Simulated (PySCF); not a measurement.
# F2ReS: a session with PySCF

Aim: a converged result for F2ReS from a short script.

Computed with PySCF 2.14.0. Level: method and basis as typed in the script.

1 further run of the same task is left out (it didn't finish).

## (1) The system as given

F2ReS: 4 atoms, charge 0, spin multiplicity 112.

Bond lengths: Re1–S2 2.033 Å, Re1–F3 1.819 Å, Re1–F4 1.819 Å. Angles: S2–Re1–F3 118.1°, S2–Re1–F4 118.1°, F3–Re1–F4 123.7°.

## (2) The script as written

File input.py:

```python
from pyscf import gto, scf

mol = gto.M(
    atom='Re 0.0635 0.1101 -0.006; S -0.9517 -1.6482 0.0891; F 1.8811 0.0502 -0.0461; F -0.8969 1.6543 -0.0461',
    basis='crenbl',
    ecp={'Re': 'crenbl', 'S': 'crenbl', 'F': 'crenbl'},
    charge=0,
    spin=111,
    verbose=3,
)
mf = scf.UHF(mol)
mf.kernel()
mf.dip_moment()
print('orbital energies (hartree):', [e[max(0, n-3):n+3].round(4) for e, n in zip(mf.mo_energy, mol.nelec)])
```

Launch:

```
$ OMP_NUM_THREADS=1 python input.py
```

Standard output:

```text
AssertionError
```

It took 0.99 s on 1 thread of Arm Neoverse N1, shared host.

## (3) Reading the log

The run stopped before any cycle. The electron count and spin=111 don't fit together (2S must have the parity of the electron number and can't exceed it), so the molecule can't be built.

## (4) After the edit

Changes to input.py since step 2:

```diff
@@ -7,3 +7,3 @@
     charge=0,
-    spin=111,
+    spin=1,
     verbose=3,
```

Launch:

```
$ OMP_NUM_THREADS=1 python input.py
```

The end of its log:

```text
[... earlier lines left out ...]
WARN: HOMO -0.357797754486574 >= LUMO -0.357797754486574

converged SCF energy = -135.861347442558  <S^2> = 1.1516479  2S+1 = 2.3678243
Dipole moment(X, Y, Z, Debye): -0.50627, -0.87539,  0.04723
orbital energies (hartree): [array([-0.4384, -0.4371, -0.3979, -0.0273,  0.057 ,  0.0685]), array([-0.4968, -0.4649, -0.36  ,  0.0052,  0.0445,  0.0805])]
```

It took 4.2 s on 1 thread of Arm Neoverse N1, shared host; peak memory 0.16 GiB.

## (5) Outcome

| quantity | value |
| --- | --- |
| first try | stops with AssertionError |
| edit | spin (2S): 111 → 1 |
| second try | E(SCF) = -135.861347 Eh, ⟨S²⟩ = 1.152, μ = 1.01 D |

With that edit the run ends normally. ⟨S²⟩ = 1.15 against 0.75 for a pure state: the determinant is spin-contaminated. No search for the lowest state was made; open d or f shells can end in a higher solution.
